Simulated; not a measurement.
# HgSe: the cost of one run

Method: DFT PBE, scalar-relativistic, plane waves, PAW.

1 further run of the same task is left out (it didn't finish).

**1. Starting point**

The structure is hexagonal, space group P6_422 (No. 181). The conventional cell has a = 4.367 Å, b = 4.367 Å, c = 9.911 Å, α = 90.00°, β = 90.00°, γ = 120.00°. Hg (site symmetry 222) is surrounded by 4 Se at 2.74 Å. Se (site symmetry 222) is surrounded by 4 Hg at 2.74 Å.

As a file:

```cif
data_structure
_symmetry_space_group_name_H-M 'P 1'
_symmetry_Int_Tables_number 1
_cell_length_a 4.3668
_cell_length_b 4.3668
_cell_length_c 9.9107
_cell_angle_alpha 90.000
_cell_angle_beta 90.000
_cell_angle_gamma 120.000
_cell_volume 163.67
loop_
_atom_site_label
_atom_site_type_symbol
_atom_site_fract_x
_atom_site_fract_y
_atom_site_fract_z
_atom_site_occupancy
Hg1 Hg 0.00000 0.50000 0.33333 1
Hg2 Hg 0.50000 0.00000 0.00000 1
Hg3 Hg 0.50000 0.50000 0.66667 1
Se1 Se 0.50000 0.50000 0.16667 1
Se2 Se 0.00000 0.50000 0.83333 1
Se3 Se 0.50000 0.00000 0.50000 1
```

It is the end of an earlier relaxation with the same method, from a generated guess; it needn't be the stable form of this composition. At a tolerance of 0.05 Å it has space group P6_422 (No. 181); it has 27.28 Å³/atom, an uncorrected energy of -0.12 eV/atom over the elements.

**2. Bands, states and charges**

input.yaml

```yaml
crystal:
  lattice:
    - [4.3668367983, 0.0, 0.0]
    - [-2.1834183991, 3.7817916015, 0.0]
    - [0.0, 0.0, 9.9106676]
  atoms:
    - { symbol: Hg, position: [0.0, 0.5, 0.3333333333] }
    - { symbol: Hg, position: [0.5, 0.0, 0.0] }
    - { symbol: Hg, position: [0.5, 0.5, 0.6666666667] }
    - { symbol: Se, position: [0.5, 0.5, 0.1666666667] }
    - { symbol: Se, position: [0.0, 0.5, 0.8333333333] }
    - { symbol: Se, position: [0.5, 0.0, 0.5] }
basis:
  ecutwfc: 420
kpoints:
  mp_grid: { grid: [12, 12, 4] }
  band_path:
    path:
      - [[0.0, 0.0, 0.0], [0.5, 0.0, 0.0], [0.33333333, 0.33333333, 0.0], [0.0, 0.0, 0.0], [0.0, 0.0, 0.5], [0.5, 0.0, 0.5], [0.33333333, 0.33333333, 0.5], [0.0, 0.0, 0.5]]
      - [[0.5, 0.0, 0.5], [0.5, 0.0, 0.0]]
      - [[0.33333333, 0.33333333, 0.5], [0.33333333, 0.33333333, 0.0]]
    npoints: 14
hamiltonian:
  xc: pbe
scf:
  occupations: { method: gaussian, width: 0.1 }
  n_extra_bands: 15
output:
  forces: true
  stress: true
  eigenvalues: true
  populations: true
  dos: { projected: true, de: 0.02, nscf_kmesh: { grid: [15, 15, 5] } }
  bader: true
  write_density: true
  write_potential: true
  elf: true
  volumetric_format: npy
```

Run with:

```bash
$ dft run input.yaml --threads 4 --pin off --max-ram 8192MiB --backend cpu --events-out ev --progress --plain --runs-dir out
```

Q: Estimate wall time and peak memory on 4 threads of Arm Neoverse V1, shared host.

About 80 s, with a peak of 1.2 GiB.
